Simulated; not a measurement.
# CH₈AlPSi: geometry optimisation

The task: find the minimum of CH₈AlPSi nearest to the start.

Computed with an electronic-structure code. Level: RKS wB97X-V/def2-SVP.

### Step 1. The starting structure

SMILES `C[SiH2][PH][AlH2]`, 12 atoms, charge 0, spin multiplicity 1.

Atoms are counted from 1 here; the program's logs count them from 0.

Bond lengths: C1–Si2 1.890 Å, C1–H5 1.109 Å, C1–H6 1.108 Å, C1–H7 1.108 Å, Si2–P3 2.276 Å, Si2–H8 1.511 Å, Si2–H9 1.506 Å, P3–Al4 2.325 Å, P3–H10 1.441 Å, Al4–H11 1.602 Å, Al4–H12 1.602 Å. Angles: Si2–C1–H5 110.3°, Si2–C1–H6 111.0°, Si2–C1–H7 110.4°, H5–C1–H6 108.2°, H5–C1–H7 108.6°, H6–C1–H7 108.3°, C1–Si2–P3 109.8°, C1–Si2–H8 109.2°, C1–Si2–H9 111.0°, P3–Si2–H8 114.1°, P3–Si2–H9 105.3°, H8–Si2–H9 107.4°, Si2–P3–Al4 96.0°, Si2–P3–H10 97.6°, Al4–P3–H10 95.7°, P3–Al4–H11 119.9°, P3–Al4–H12 118.0°, H11–Al4–H12 121.9°.

As a file:

```xyz
12
CH8AlPSi
C    -0.0787    2.3114    0.1686
Si   -0.5592    0.4951   -0.0340
P     1.2703   -0.7247   -0.6200
Al    0.2824   -2.8058   -0.3089
H    -0.9778    2.9261    0.3794
H     0.6351    2.4423    1.0064
H     0.3991    2.6902   -0.7569
H    -1.2410    0.0185    1.2276
H    -1.5350    0.3191   -1.1679
H     1.9375   -0.6919    0.6571
H     1.0145   -3.9119    0.5893
H    -1.0700   -3.1235   -1.1066
```

### Step 2. Relaxation

Input file input.yaml:

```yaml
crystal:
  periodic: [false, false, false]
  atoms:
    - { symbol: C, position_ang: [-0.078669, 2.31136, 0.168573] }
    - { symbol: Si, position_ang: [-0.559243, 0.495087, -0.033991] }
    - { symbol: P, position_ang: [1.270264, -0.72474, -0.619962] }
    - { symbol: Al, position_ang: [0.282386, -2.805787, -0.308913] }
    - { symbol: H, position_ang: [-0.977779, 2.926068, 0.379367] }
    - { symbol: H, position_ang: [0.635078, 2.442262, 1.006371] }
    - { symbol: H, position_ang: [0.399065, 2.690225, -0.756908] }
    - { symbol: H, position_ang: [-1.241025, 0.01852, 1.227606] }
    - { symbol: H, position_ang: [-1.534954, 0.319063, -1.167874] }
    - { symbol: H, position_ang: [1.937503, -0.691869, 0.657117] }
    - { symbol: H, position_ang: [1.014511, -3.911941, 0.589341] }
    - { symbol: H, position_ang: [-1.070036, -3.12345, -1.106627] }
basis:
  gaussian: { orbitals: def2-SVP }
hamiltonian:
  xc: { name: wB97X-V }
output:
  forces: true
relax:
  f_tol: 0.003
  max_steps: 120
```

Launch:

```bash
> dft run input.yaml --threads 1 --pin off --max-ram 2560MiB --backend cpu --events-out ev --progress --plain --runs-dir out
```

What it wrote, cut to the lines that bear on the results:

```text
Warning: RAYON_NUM_THREADS=1 ignored (pool sized by the plan → 1); use --threads N
[...]
Functional definition: wB97X-V
[...]
      + integral(e_c_pw_opposite_spin*poly(b97_u_opposite, cos0, cos1)) + vv10(b, c)
1125 factors; integrals over basis functions are off by at most 3.6e-4 eV
430 factors; integrals over basis functions are off by at most 8.1e-7 eV
[...]
mean field -24918.74453395 eV, -915.7469710908 hartree, gradient 2.1e-5 eV, S^2 0.000000; 0 other end points of the search recorded, 0 dependent functions left out
[...]
reference -24918.74453168 eV, -915.7469710076 hartree; 28, 28 occupied and 80, 80 virtual orbitals, 1125 factors
relax step   1: F+E_penalty+E_count = -24918.74453395 eV  Δ(F+E_penalty+E_count) = +0.000e0 eV  max|allowed force component| = 4.264e-1 eV/Å  Δτ_max = 0.0000 Å  (26 SCF iters, accepted)
[...]
relax step   3: F+E_penalty+E_count = -24918.76262095 eV  Δ(F+E_penalty+E_count) = -2.145e-3 eV  max|allowed force component| = 2.537e-2 eV/Å  Δτ_max = 0.0169 Å  (26 SCF iters, accepted)
[...]
relax step   5: F+E_penalty+E_count = -24918.76326994 eV  Δ(F+E_penalty+E_count) = -3.796e-4 eV  max|allowed force component| = 2.566e-2 eV/Å  Δτ_max = 0.0229 Å  (26 SCF iters, accepted)
[...]
relax step   7: F+E_penalty+E_count = -24918.76353709 eV  Δ(F+E_penalty+E_count) = -1.129e-4 eV  max|allowed force component| = 9.679e-3 eV/Å  Δτ_max = 0.0150 Å  (23 SCF iters, accepted)
[...]
1125 factors; integrals over basis functions are off by at most 3.4e-4 eV
430 factors; integrals over basis functions are off by at most 7.8e-7 eV
mean field -24918.76359942 eV, -915.7476717342 hartree, gradient 3.5e-5 eV, S^2 0.000000; 1 other end points of the search recorded, 0 dependent functions left out
[...]
reference -24918.76359716 eV, -915.7476716511 hartree; 28, 28 occupied and 80, 80 virtual orbitals, 1125 factors
Total energy: -24918.76359716 eV, -915.7476716511 hartree
Atom 0 at    -0.069539     2.311359     0.166733 Å, force    -0.000167     0.000478    -0.000877 eV/Å
Atom 1 at    -0.582587     0.514204    -0.039140 Å, force     0.000986     0.000396    -0.000316 eV/Å
Atom 2 at     1.216077    -0.733671    -0.580645 Å, force    -0.000792    -0.000378     0.000486 eV/Å
Atom 3 at     0.300551    -2.833860    -0.313943 Å, force     0.000201     0.001014    -0.000549 eV/Å
Atom 4 at    -0.944439     2.946573     0.383836 Å, force    -0.000175    -0.000047     0.000178 eV/Å
Atom 5 at     0.647730     2.421233     0.996827 Å, force    -0.000161    -0.000074     0.000263 eV/Å
Atom 6 at     0.412069     2.681698    -0.752819 Å, force     0.000037    -0.000210     0.000350 eV/Å
Atom 7 at    -1.272517     0.045999     1.206027 Å, force    -0.000015     0.000252     0.000111 eV/Å
Atom 8 at    -1.544230     0.356376    -1.171527 Å, force    -0.000360    -0.000223     0.000196 eV/Å
Atom 9 at     1.897417    -0.670361     0.669731 Å, force     0.000760     0.000077     0.000206 eV/Å
Atom 10 at     1.070690    -3.927154     0.537995 Å, force    -0.000711    -0.000377    -0.000298 eV/Å
Atom 11 at    -1.054121    -3.167599    -1.068976 Å, force     0.000398    -0.000910     0.000251 eV/Å
Dipole moment:    -0.045617     0.129719     0.172454 e Å
```

Wall time 3.2 min (1 thread of Arm Neoverse V1, shared host); peak memory 0.36 GiB.

The steps of the relaxation:

| step | energy from step 1 (eV) | largest force component (eV/Å) |
| --- | --- | --- |
| 1 | 0.0000 | 0.4264 |
| 2 | -0.0159 | 0.1017 |
| 3 | -0.0181 | 0.0254 |
| 4 | -0.0184 | 0.0130 |
| 5 | -0.0187 | 0.0257 |
| 6 | -0.0189 | 0.0215 |
| 7 | -0.0190 | 0.0097 |
| 8 | -0.0190 | 0.0109 |
| 9 | -0.0190 | 0.0120 |
| 10 | -0.0191 | 0.0010 |

Bond lengths before and after, largest changes first:

| bond | before (Å) | after (Å) | change (Å) |
| --- | --- | --- | --- |
| Si2–P3 | 2.276 | 2.255 | -0.020 |
| P3–Al4 | 2.325 | 2.307 | -0.018 |
| Al4–H11 | 1.602 | 1.586 | -0.016 |
| P3–H10 | 1.441 | 1.425 | -0.016 |
| Al4–H12 | 1.602 | 1.586 | -0.016 |
| Si2–H8 | 1.511 | 1.499 | -0.013 |
| Si2–H9 | 1.506 | 1.494 | -0.012 |
| C1–Si2 | 1.890 | 1.880 | -0.009 |

### Step 3. Summary of results

| quantity | value |
| --- | --- |
| energy gained | 0.0191 eV |
| root mean square move | 0.045 Å |
| dipole moment | 1.06 D |

Bond lengths: C1–Si2 1.880 Å, C1–H5 1.103 Å, C1–H6 1.103 Å, C1–H7 1.102 Å, Si2–P3 2.255 Å, Si2–H8 1.499 Å, Si2–H9 1.494 Å, P3–Al4 2.307 Å, P3–H10 1.425 Å, Al4–H11 1.586 Å, Al4–H12 1.586 Å. Angles: Si2–C1–H5 110.8°, Si2–C1–H6 110.8°, Si2–C1–H7 110.4°, H5–C1–H6 108.1°, H5–C1–H7 108.5°, H6–C1–H7 108.1°, C1–Si2–P3 109.7°, C1–Si2–H8 109.5°, C1–Si2–H9 111.1°, P3–Si2–H8 113.2°, P3–Si2–H9 105.8°, H8–Si2–H9 107.5°, Si2–P3–Al4 99.2°, Si2–P3–H10 98.4°, Al4–P3–H10 97.4°, P3–Al4–H11 119.8°, P3–Al4–H12 118.4°, H11–Al4–H12 121.7°. No frequencies were computed here.
